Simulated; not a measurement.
# CdH: one candidate of a structure search

The task: take a trial cell of CdH to zero force and stress, then test the end with a random kick.

Computed with an electronic-structure code (DFT PBE, scalar-relativistic, plane waves, PAW, unless a step's input says otherwise).

1 further run of the same task is left out (it didn't finish).

### Step 1. The starting structure

The structure is orthorhombic, space group Cmmm (No. 65). Conventional cell: a = 4.273 Å, b = 4.373 Å, c = 3.368 Å, α = 90.00°, β = 90.00°, γ = 90.00°. Around Cd (site symmetry mmm) lie 2 H at 1.68 Å. H (site symmetry mmm) is surrounded by 2 Cd at 1.68 Å.

Coordinates:

```cif
data_structure
_symmetry_space_group_name_H-M 'Cmmm'
_symmetry_Int_Tables_number 65
_cell_length_a 4.2732
_cell_length_b 4.3730
_cell_length_c 3.3679
_cell_angle_alpha 90.000
_cell_angle_beta 90.000
_cell_angle_gamma 90.000
_cell_volume 62.94
loop_
_atom_site_label
_atom_site_type_symbol
_atom_site_symmetry_multiplicity
_atom_site_Wyckoff_symbol
_atom_site_fract_x
_atom_site_fract_y
_atom_site_fract_z
_atom_site_occupancy
Cd1 Cd 2 c 0.50000 0.00000 0.50000 1
H1 H 2 b 0.50000 0.00000 0.00000 1
```

Recipe of the guess: random cell by space group and Wyckoff sites (Cmmm, No. 65). Lengths come from tabulated atomic sizes and are only a guess.

### Step 2. A first look at the guess

Input file input.yaml:

```yaml
crystal:
  lattice:
    - [2.13662219, -2.18651279, 0.0]
    - [2.13662219, 2.18651279, 0.0]
    - [0.0, 0.0, 3.36785835]
  atoms:
    - { symbol: Cd, position: [0.5, 0.5, 0.5] }
    - { symbol: H, position: [0.5, 0.5, 0.0] }
basis:
  ecutwfc: 420
kpoints:
  mp_grid: { grid: [6, 6, 6] }
hamiltonian:
  xc: pbe
scf:
  occupations: { method: gaussian, width: 0.1 }
  lower_state_search: "off"
output:
  forces: true
  stress: true
  eigenvalues: true
```

Command:

```
> dft run input.yaml --threads 1 --pin off --max-ram 2560MiB --backend cpu --events-out ev --progress --plain --runs-dir out
```

The program printed, cut to the lines that bear on the results:

```text
[...]
SCF converged after 6 iterations
Free energy (F): -8269.304293 eV
[...]
E sigma→0 (E₀):  -8269.302947 eV
Entropy (-TS):   -0.002692 eV (-1.346 meV/atom)
Fermi energy:    9.701409 eV
[...]
--- Forces (eV/Å), atoms counted from 1 ---
  atom   1  Cd     0.00000000     0.00000000    -0.00000000
  atom   2  H     -0.00000000     0.00000000    -0.00000000
[...]
--- Stress (GPa, compression-positive) ---
       -1.258883      -0.000000      -0.000000
       -0.000000      -1.059509       0.000000
       -0.000000       0.000000      29.800951
  P = ⅓ Tr σ = 9.1609 GPa (91.609 kbar)
--- Band table (eV; the first three rows and the last of 52) ---
  k-point 0: bands = ["-93.7430", "-54.8425", "-54.7503", "-54.7493", "-1.8391", "-0.2215", "0.7040", "0.7095", "0.8893", "1.3059", "14.8745", "15.3997", "18.1695", "18.2198", "20.8009"]
[...]
```

It took 1.5 s on 1 thread of Arm Neoverse V1, shared host; peak memory 0.28 GiB.

Read-out: pressure 9.2 GPa, largest force 0.00 eV/Å, gap on this mesh none (metal). A cheap, loose relaxation comes first.

### Step 3. Rough relaxation on the coarse mesh

input.yaml, as its differences from that of step 2:

```diff
@@ -21 +21,6 @@
   eigenvalues: true
+relax:
+  adjacent_minimum: "off"
+  f_tol: 0.04
+  max_steps: 70
+  cell: { stress_tol: 0.4 }
```

Command:

```
> dft run input.yaml --threads 1 --pin off --max-ram 2560MiB --backend cpu --events-out ev --progress --plain --runs-dir out
```

The program printed:

```text
Warning: RAYON_NUM_THREADS=1 ignored (pool sized by the plan → 1); use --threads N
Engine: dft, aarch64-unknown-linux-gnu
Pseudopotentials: kind: paw
Pseudopotential: Cd, paw, valence charge 20, recommended cutoff 420 eV (normal), Cd.paw
Pseudopotential: H, paw, valence charge 1, recommended cutoff 420 eV (normal), H.paw
Functional definition: PBE
  parameter kappa = 0.804
  parameter beta = 0.06672455060314922
  exchange = pbe_x(kappa = kappa, mu = beta*pi^2/3)
  correlation = pbe_c(beta = beta)
Crystal: 2 atoms, lattice volume = 31.468 Å³
Basis set: ecut = 420 eV, 623 PW (Γ), exchange–correlation on 48×48×48 points (8 copies of the dense FFT grid, shifted against one another)
Bands: 15, of which v1, the nominal top of the filled ones, is band 11 counted from 1 (10 counted from 0)
Symmetry: 8 space group operations
Space group: Cmmm (ITA 65), of the structure as read, at distance tolerance 3.2e-5 Å
k-points: 52 of 216
Non-local potential: Cd, projectors of the file, l = 0: 3, l = 1: 2, l = 2: 2, l = 3: 1
Non-local potential: H, projectors of the file, l = 0: 2, l = 1: 1
PAW form: soft (Blöchl's): semilocal exchange-correlation on the pseudo side does not see the compensation charge
PAW one-centre angular grid: Cd, 590 points (default); XC on 64 Gauss nodes
PAW one-centre angular grid: H, 110 points (default); XC on 64 Gauss nodes
Initial density: superposition of atomic densities (neutral atoms: chi_scale 0, normalization atom), corrected by the library's trained network
Initial wavefunctions: pseudopotential atomic-orbital guess
Functional: x = pbe(κ = 0.804, μ = 0.2195149727645171), c = pbe(β = 0.06672455060314922)
SCF iter   1: F=—  HF=-8269.304209 eV  |F-HF|=—  |Δ(HF+E_count)|=         —  Δρ=4.86e-3  dr2=6.32e-3  ethr=1.77e-3  ⟨swp⟩=5.5  Hψ=3899  notcnv=0
preconditioner: auto → none  [insulator: Δε(μ)=0.114 eV  Ē_g=15.461 eV  σ=0.100 eV  W_gap=0.57  n_scr=6 (ndim 8)  ℏωp=23.9 eV  f_vac=0.082  D(μ)=0.55/eV (n_scr^D=0)  ε∞_Penn≈3.4]
SCF iter   2: F=—  HF=-8269.304063 eV  |F-HF|=—  |Δ(HF+E_count)|=   1.45e-4  Δρ=2.09e-3  dr2=7.79e-4  ethr=3.01e-5  ⟨swp⟩=2.2  Hψ=1522  notcnv=0
SCF iter   3: F=—  HF=-8269.304165 eV  |F-HF|=—  |Δ(HF+E_count)|=   1.02e-4  Δρ=8.32e-4  dr2=1.51e-4  ethr=3.71e-6  ⟨swp⟩=2.4  Hψ=1212  notcnv=0
SCF iter   4: F=—  HF=-8269.304271 eV  |F-HF|=—  |Δ(HF+E_count)|=   1.06e-4  Δρ=3.83e-4  dr2=3.01e-5  ethr=7.18e-7  ⟨swp⟩=1.9  Hψ=827  notcnv=0
SCF iter   5: F=—  HF=-8269.304292 eV  |F-HF|=—  |Δ(HF+E_count)|=   2.09e-5  Δρ=7.77e-5  dr2=1.38e-6  ethr=1.43e-7  ⟨swp⟩=2.0  Hψ=838  notcnv=0
SCF iter   6: F=-8269.304293 eV  HF=-8269.304293 eV  |F-HF|=2.78e-8  |Δ(HF+E_count)|=   1.62e-6  Δρ=9.33e-6  dr2=1.99e-8  ethr=4.76e-10  ⟨swp⟩=4.7  Hψ=3270  notcnv=0
SCF 1 converged in 6 iterations: F = -8269.304293 eV  dr2 = 1.99e-8
relax step   1: F+E_penalty+E_count = -8269.30429341 eV  Δ(F+E_penalty+E_count) = +0.000e0 eV  max|allowed force component| = 2.598e-28 eV/Å  Δτ_max = 0.0000 Å  P = +9.161 GPa  Ω = 31.468 Å³  (6 SCF iters, dr2 threshold 1.00e-7 eV, accepted)
Crystal: 2 atoms, lattice volume = 32.773 Å³
Basis set: ecut = 420 eV, 631 PW (Γ), exchange–correlation on 48×48×48 points (8 copies of the dense FFT grid, shifted against one another)
Initial density: handed on by an earlier stage of this run
Initial wavefunctions: those handed on with the density
iter 1 solved again at ethr=5.78e-5 eV; its pass at ethr=3.10e-3 eV (dr2=1.21e-2 eV) is discarded
SCF iter   1: F=—  HF=-8269.512746 eV  |F-HF|=—  |Δ(HF+E_count)|=         —  Δρ=6.91e-3  dr2=1.24e-2  ethr=5.78e-5  ⟨swp⟩=1.0  Hψ=5227  notcnv=0
preconditioner: auto → LDOS  [metal: Δε(μ)=0.094 eV  Ē_g=15.269 eV  σ=0.100 eV  W_gap=0.47  n_scr=6 (ndim 8)  ℏωp=23.4 eV  f_vac=0.085  D(μ)=0.83/eV (n_scr^D=6)  β→1.0]
SCF iter   2: F=—  HF=-8269.511276 eV  |F-HF|=—  |Δ(HF+E_count)|=   1.47e-3  Δρ=5.51e-3  dr2=7.38e-3  ethr=5.78e-5  ⟨swp⟩=2.7  Hψ=1462  notcnv=0
SCF iter   3: F=—  HF=-8269.509045 eV  |F-HF|=—  |Δ(HF+E_count)|=   2.23e-3  Δρ=1.89e-3  dr2=8.82e-4  ethr=3.51e-5  ⟨swp⟩=2.3  Hψ=1617  notcnv=0  defer=2
SCF iter   4: F=—  HF=-8269.508757 eV  |F-HF|=—  |Δ(HF+E_count)|=   2.89e-4  Δρ=3.84e-4  dr2=3.67e-5  ethr=4.20e-6  ⟨swp⟩=2.0  Hψ=1002  notcnv=0  defer=2
SCF iter   5: F=—  HF=-8269.508760 eV  |F-HF|=—  |Δ(HF+E_count)|=   3.92e-6  Δρ=4.94e-5  dr2=5.76e-7  ethr=1.75e-7  ⟨swp⟩=2.1  Hψ=1068  notcnv=0  defer=2
SCF iter   6: F=-8269.508760 eV  HF=-8269.508760 eV  |F-HF|=1.65e-9  |Δ(HF+E_count)|=   8.37e-8  Δρ=3.10e-6  dr2=3.63e-9  ethr=9.52e-10  ⟨swp⟩=6.3  Hψ=3808  notcnv=0
SCF 2 converged in 6 iterations: F = -8269.508760 eV  dr2 = 3.63e-9
relax step   2: F+E_penalty+E_count = -8269.50876041 eV  Δ(F+E_penalty+E_count) = -2.045e-1 eV  max|allowed force component| = 9.861e-32 eV/Å  Δτ_max = 0.0000 Å  P = +4.219 GPa  Ω = 32.773 Å³  energy of the carried Pulay correction = -9.589e-4 eV  (6 SCF iters, dr2 threshold 2.00e-7 eV, accepted)
Crystal: 2 atoms, lattice volume = 33.437 Å³
Basis set: ecut = 420 eV, 633 PW (Γ), exchange–correlation on 48×48×48 points (8 copies of the dense FFT grid, shifted against one another)
iter 1 solved again at ethr=2.97e-5 eV; its pass at ethr=3.10e-3 eV (dr2=6.23e-3 eV) is discarded
SCF iter   1: F=—  HF=-8269.585891 eV  |F-HF|=—  |Δ(HF+E_count)|=         —  Δρ=5.01e-3  dr2=6.47e-3  ethr=2.97e-5  ⟨swp⟩=1.3  Hψ=5288  notcnv=0
preconditioner: auto → LDOS  [metal: Δε(μ)=0.053 eV  Ē_g=15.076 eV  σ=0.100 eV  W_gap=0.29  n_scr=6 (ndim 8)  ℏωp=23.2 eV  f_vac=0.090  D(μ)=0.63/eV (n_scr^D=2)  β→1.0]
SCF iter   2: F=—  HF=-8269.584783 eV  |F-HF|=—  |Δ(HF+E_count)|=   1.11e-3  Δρ=2.98e-3  dr2=2.31e-3  ethr=2.97e-5  ⟨swp⟩=2.0  Hψ=1151  notcnv=0
SCF iter   3: F=—  HF=-8269.584203 eV  |F-HF|=—  |Δ(HF+E_count)|=   5.80e-4  Δρ=1.56e-3  dr2=5.83e-4  ethr=1.10e-5  ⟨swp⟩=2.0  Hψ=1401  notcnv=0
SCF iter   4: F=—  HF=-8269.583986 eV  |F-HF|=—  |Δ(HF+E_count)|=   2.17e-4  Δρ=4.13e-4  dr2=4.08e-5  ethr=2.78e-6  ⟨swp⟩=2.3  Hψ=1319  notcnv=0
SCF iter   5: F=—  HF=-8269.584038 eV  |F-HF|=—  |Δ(HF+E_count)|=   5.19e-5  Δρ=5.79e-5  dr2=8.04e-7  ethr=1.94e-7  ⟨swp⟩=2.4  Hψ=1211  notcnv=0
SCF iter   6: F=-8269.584038 eV  HF=-8269.584038 eV  |F-HF|=2.21e-9  |Δ(HF+E_count)|=   2.34e-7  Δρ=4.22e-6  dr2=4.48e-9  ethr=9.52e-10  ⟨swp⟩=5.9  Hψ=3904  notcnv=0
SCF 3 converged in 6 iterations: F = -8269.584038 eV  dr2 = 4.48e-9
relax step   3: F+E_penalty+E_count = -8269.58403799 eV  Δ(F+E_penalty+E_count) = -7.528e-2 eV  max|allowed force component| = 1.972e-31 eV/Å  Δτ_max = 0.0000 Å  P = +1.122 GPa  Ω = 33.437 Å³  energy of the carried Pulay correction = -1.466e-3 eV  (6 SCF iters, dr2 threshold 2.00e-7 eV, accepted)
[... from here on, the SCF cycles and remarks between the steps are left out ...]
relax step   4: F+E_penalty+E_count = -8269.58956058 eV  Δ(F+E_penalty+E_count) = -5.523e-3 eV  max|allowed force component| = 1.262e-29 eV/Å  Δτ_max = 0.0000 Å  P = +0.059 GPa  Ω = 33.908 Å³  energy of the carried Pulay correction = -1.790e-3 eV  (5 SCF iters, dr2 threshold 2.00e-7 eV, accepted)
relax step   5: F+E_penalty+E_count = -8269.59522850 eV  Δ(F+E_penalty+E_count) = -5.668e-3 eV  max|allowed force component| = 7.889e-31 eV/Å  Δτ_max = 0.0000 Å  P = -0.359 GPa  Ω = 33.946 Å³  energy of the carried Pulay correction = -1.813e-3 eV  (5 SCF iters, dr2 threshold 2.00e-7 eV, accepted)
relax step   6: F+E_penalty+E_count = -8269.59943035 eV  Δ(F+E_penalty+E_count) = -4.202e-3 eV  max|allowed force component| = 2.524e-29 eV/Å  Δτ_max = 0.0000 Å  P = -0.320 GPa  Ω = 33.543 Å³  energy of the carried Pulay correction = -1.558e-3 eV  (5 SCF iters, dr2 threshold 2.00e-7 eV, accepted)
relax step   7: F+E_penalty+E_count = -8269.60600581 eV  Δ(F+E_penalty+E_count) = -6.575e-3 eV  max|allowed force component| = 2.524e-29 eV/Å  Δτ_max = 0.0000 Å  P = -0.298 GPa  Ω = 33.227 Å³  energy of the carried Pulay correction = -1.339e-3 eV  (5 SCF iters, dr2 threshold 2.00e-7 eV, accepted)
relax step   8: F+E_penalty+E_count = -8269.60932591 eV  Δ(F+E_penalty+E_count) = -3.320e-3 eV  max|allowed force component| = 6.409e-30 eV/Å  Δτ_max = 0.0000 Å  P = -0.184 GPa  Ω = 32.803 Å³  energy of the carried Pulay correction = -1.053e-3 eV  (5 SCF iters, dr2 threshold 2.00e-7 eV, accepted)
relax step   9: F+E_penalty+E_count = -8269.61904599 eV  Δ(F+E_penalty+E_count) = -9.720e-3 eV  max|allowed force component| = 4.970e-29 eV/Å  Δτ_max = 0.0000 Å  P = -0.171 GPa  Ω = 31.985 Å³  energy of the carried Pulay correction = -4.870e-4 eV  (5 SCF iters, dr2 threshold 2.00e-7 eV, accepted)
relax step  10: F+E_penalty+E_count = -8269.61935118 eV  Δ(F+E_penalty+E_count) = -3.052e-4 eV  max|allowed force component| = 6.212e-30 eV/Å  Δτ_max = 0.0000 Å  P = +0.291 GPa  Ω = 31.063 Å³  energy of the carried Pulay correction = +1.698e-4 eV  (5 SCF iters, dr2 threshold 2.00e-7 eV, rejected (line search))
relax step  11: F+E_penalty+E_count = -8269.62231442 eV  Δ(F+E_penalty+E_count) = -3.268e-3 eV  max|allowed force component| = 6.212e-30 eV/Å  Δτ_max = 0.0000 Å  P = +0.253 GPa  Ω = 31.378 Å³  energy of the carried Pulay correction = -6.339e-5 eV  (6 SCF iters, accepted)
relax step  12: F+E_penalty+E_count = -8269.62259673 eV  Δ(F+E_penalty+E_count) = -2.823e-4 eV  max|allowed force component| = 3.254e-30 eV/Å  Δτ_max = 0.0000 Å  P = -0.065 GPa  Ω = 31.613 Å³  energy of the carried Pulay correction = -2.187e-4 eV  (4 SCF iters, dr2 threshold 2.00e-7 eV, accepted)
relax step  13: F+E_penalty+E_count = -8269.63163569 eV  Δ(F+E_penalty+E_count) = -9.039e-3 eV  max|allowed force component| = 1.262e-29 eV/Å  Δτ_max = 0.0000 Å  P = +0.372 GPa  Ω = 31.613 Å³  stress off target by 6.15e-1 GPa  SCF on the basis re-selected at this cell (its energy is not comparable with the rows above)  (5 SCF iters)
relax step  14: F+E_penalty+E_count = -8269.63245680 eV  Δ(F+E_penalty+E_count) = -8.211e-4 eV  max|allowed force component| = 2.485e-29 eV/Å  Δτ_max = 0.0000 Å  P = +0.131 GPa  Ω = 31.736 Å³  energy of the carried Pulay correction = -8.118e-5 eV  (4 SCF iters, dr2 threshold 2.00e-7 eV, accepted)
iter 1 solved again at ethr=1.01e-8 eV; its pass at ethr=3.10e-3 eV (dr2=2.13e-6 eV) is discarded
SCF iter   1: F=—  HF=-8269.632545 eV  |F-HF|=—  |Δ(HF+E_count)|=         —  Δρ=6.08e-5  dr2=1.88e-7  ethr=1.01e-8  ⟨swp⟩=3.6  Hψ=6056  notcnv=0
preconditioner: auto → none  [insulator: Δε(μ)=0.206 eV  Ē_g=15.091 eV  σ=0.100 eV  W_gap=0.82  n_scr=8 (ndim 8)  ℏωp=23.8 eV  f_vac=0.057  D(μ)=0.46/eV (n_scr^D=0)  ε∞_Penn≈3.5]
SCF iter   2: F=—  HF=-8269.632554 eV  |F-HF|=—  |Δ(HF+E_count)|=   8.33e-6  Δρ=2.97e-5  dr2=4.09e-8  ethr=8.97e-10  ⟨swp⟩=2.0  Hψ=1078  notcnv=0
SCF iter   3: F=—  HF=-8269.632557 eV  |F-HF|=—  |Δ(HF+E_count)|=   2.78e-6  Δρ=4.35e-6  dr2=2.74e-9  ethr=1.95e-10  ⟨swp⟩=2.4  Hψ=1103  notcnv=0
SCF iter   4: F=-8269.632557 eV  HF=-8269.632557 eV  |F-HF|=4.78e-10  |Δ(HF+E_count)|=   2.50e-8  Δρ=1.27e-6  dr2=2.81e-10  ethr=6.10e-12  ⟨swp⟩=4.3  Hψ=2599  notcnv=0
SCF 15 converged in 4 iterations: F = -8269.632557 eV  dr2 = 2.81e-10
relax step  15: F+E_penalty+E_count = -8269.63255655 eV  Δ(F+E_penalty+E_count) = -9.975e-5 eV  max|allowed force component| = 2.564e-29 eV/Å  Δτ_max = 0.0000 Å  P = +0.130 GPa  Ω = 31.736 Å³  stress off target by 2.31e-1 GPa  SCF on the basis re-selected at this cell (its energy is not comparable with the rows above)  (4 SCF iters)
basis re-selected at this cell: Δ(F+E_penalty+E_count) = -9.975e-5 eV, ΔP = -0.001 GPa vs the last step (what re-selecting the basis moved, of the pressure what is left beyond the Pulay correction that the steps carried, after the strain that the cell walked since its last selection, with what the two solves' SCF thresholds leave and, on support functions, any second-order correction that the steps lacked; it is no measure of the basis error at this ecutwfc). This SCF's stress stands 2.31e-1 GPa from its target on what of the cell is left free (relax.cell.stress_tol is 4.00e-1 GPa) and its largest allowed force component is 2.56e-29 eV/Å (relax.f_tol is 4.00e-2 eV/Å): within both
SCF converged after 4 iterations
Free energy (F): -8269.632557 eV
Harris-Foulkes:  -8269.632557 eV  (|F-HF|=4.78e-10)
Internal energy: -8269.630270 eV  (E = F + TS)
E sigma→0 (E₀):  -8269.631413 eV
Entropy (-TS):   -0.002287 eV (-1.143 meV/atom)
Fermi energy:    9.115303 eV
--- Per-component energies (eV) ---
  E_band       = -498.394940
  E_kinetic    = 517.114103
  E_local      = -3624.090317  (includes V_loc(G=0)·N_el)
  E_nonlocal   = 33.037588
  E_hartree    = 1673.272775
  E_xc         = -185.594282
  E_vxc        = -233.092707  (∫ρ·V_xc dr)
  E_paw        = -4081.925107  (= ΣΔE_a)
  E_vpaw       = -537.906870  (= ΣTr[D̂ρ^β])
  E_aug_tail   = -0.001102  (compensation charges beyond the density's cutoff)
  E_ewald      = -2601.443927
  E_smearing   = -0.002287  (= −TS)
  E_closure    = 0.000000  (closes the sum)
  Σ components = -8269.632557   (vs F -8269.632557, Δ=0.00e0)
--- Forces (eV/Å), atoms counted from 1 ---
  atom   1  Cd     0.00000000     0.00000000     0.00000000
  atom   2  H     -0.00000000     0.00000000     0.00000000
  max |Σ_I F_I| component: 4.97e-29 eV/Å
--- Stress (GPa, compression-positive) ---
        0.009317      -0.000000      -0.000000
       -0.000000       0.230699       0.000000
       -0.000000       0.000000       0.149852
  P = ⅓ Tr σ = 0.1300 GPa (1.300 kbar)
--- Band table (eV; the first three rows and the last of 52) ---
  k-point 0: bands = ["-93.8180", "-54.8595", "-54.8550", "-54.8432", "-0.9373", "-0.0932", "0.4099", "0.6402", "0.6894", "0.9935", "12.7064", "12.9868", "20.8230", "21.2696", "21.4838"]
  k-point 1: bands = ["-93.8180", "-54.8595", "-54.8555", "-54.8432", "-0.7290", "-0.0901", "0.4198", "0.6227", "0.6738", "1.1888", "9.3614", "16.0722", "21.2370", "21.5931", "21.8847"]
  k-point 2: bands = ["-93.8180", "-54.8594", "-54.8568", "-54.8432", "-0.3534", "-0.0840", "0.4383", "0.5879", "0.6428", "1.9825", "6.2609", "17.5314", "22.3761", "22.4041", "24.2534"]
  k-point 51: bands = ["-93.8151", "-54.8950", "-54.8563", "-54.8534", "-0.2081", "-0.0266", "0.3733", "0.5975", "1.0053", "5.8114", "9.9054", "11.0786", "14.7341", "17.1471", "18.8226"]
--- Relaxed structure (13 steps of the walk, 12 accepted, 2 SCFs on fresh bases) ---
  F+E_penalty+E_count = -8269.63255655 eV   max|allowed force component| = 2.564e-29 eV/Å   (the final SCF, on the basis selected at the relaxed cell)
  cell:  # Å, volume = 31.7360 Å³
    - [1.675826722518457, -2.5423267886770198, 2.613810914158461e-32]
    - [1.675826722518457, 2.5423267886770198, 1.986904794601685e-32]
    - [3.954863128515055e-32, -4.828078342535987e-33, 3.7244466376463863]
  atoms:
    - { symbol: Cd, position: [0.49999999999999994, 0.49999999999999994, 0.5] }
    - { symbol: H, position: [0.49999999999999994, 0.49999999999999994, -5.933564267623579e-37] }
```

Run time: 32 s. Hardware: 1 thread of Arm Neoverse V1, shared host; peak memory 0.29 GiB.

Step by step:

```
step  E - E(step 1) (eV/cell)  largest force component (eV/Å)  pressure (GPa)  volume (Å³)
   1                   0.0000                          0.0000            9.16        31.47
   2                  -0.2045                          0.0000            4.22        32.77
   3                  -0.2797                          0.0000            1.12        33.44
   4                  -0.2853                          0.0000            0.06        33.91
   5                  -0.2909                          0.0000           -0.36        33.95
   6                  -0.2951                          0.0000           -0.32        33.54
   7                  -0.3017                          0.0000           -0.30        33.23
   8                  -0.3050                          0.0000           -0.18        32.80
   9                  -0.3148                          0.0000           -0.17        31.98
  10                  -0.3151                          0.0000            0.29        31.06
  11                  -0.3180                          0.0000            0.25        31.38
  12                  -0.3183                          0.0000           -0.06        31.61
  13                  -0.3273                          0.0000            0.37        31.61
  14                  -0.3282                          0.0000            0.13        31.74
  15                  -0.3283                          0.0000            0.13        31.74
```

Step 1 is the start. Steps 13, 15 each repeat the geometry before them on a plane-wave basis chosen anew, so the energy can jump there without any move. Step 10 was tried and not accepted.

Lengths and angles in the start's conventional setting:

|  | before | after | change |
| --- | --- | --- | --- |
| a (Å) | 4.273 | 3.352 | -21.6 % |
| b (Å) | 4.373 | 5.085 | +16.3 % |
| c (Å) | 3.368 | 3.724 | +10.6 % |
| volume (Å³/atom) | 15.73 | 15.87 | +0.9 % |
| shortest distance (Å) | 1.684 | 1.862 | +10.6 % |
| space group (0.01 Å) | Cmmm | Cmmm | same |

Forces and stress were held to the start's 8 operations: a distortion of lower symmetry was not tested.

(Part 1 of 4 ends here.)
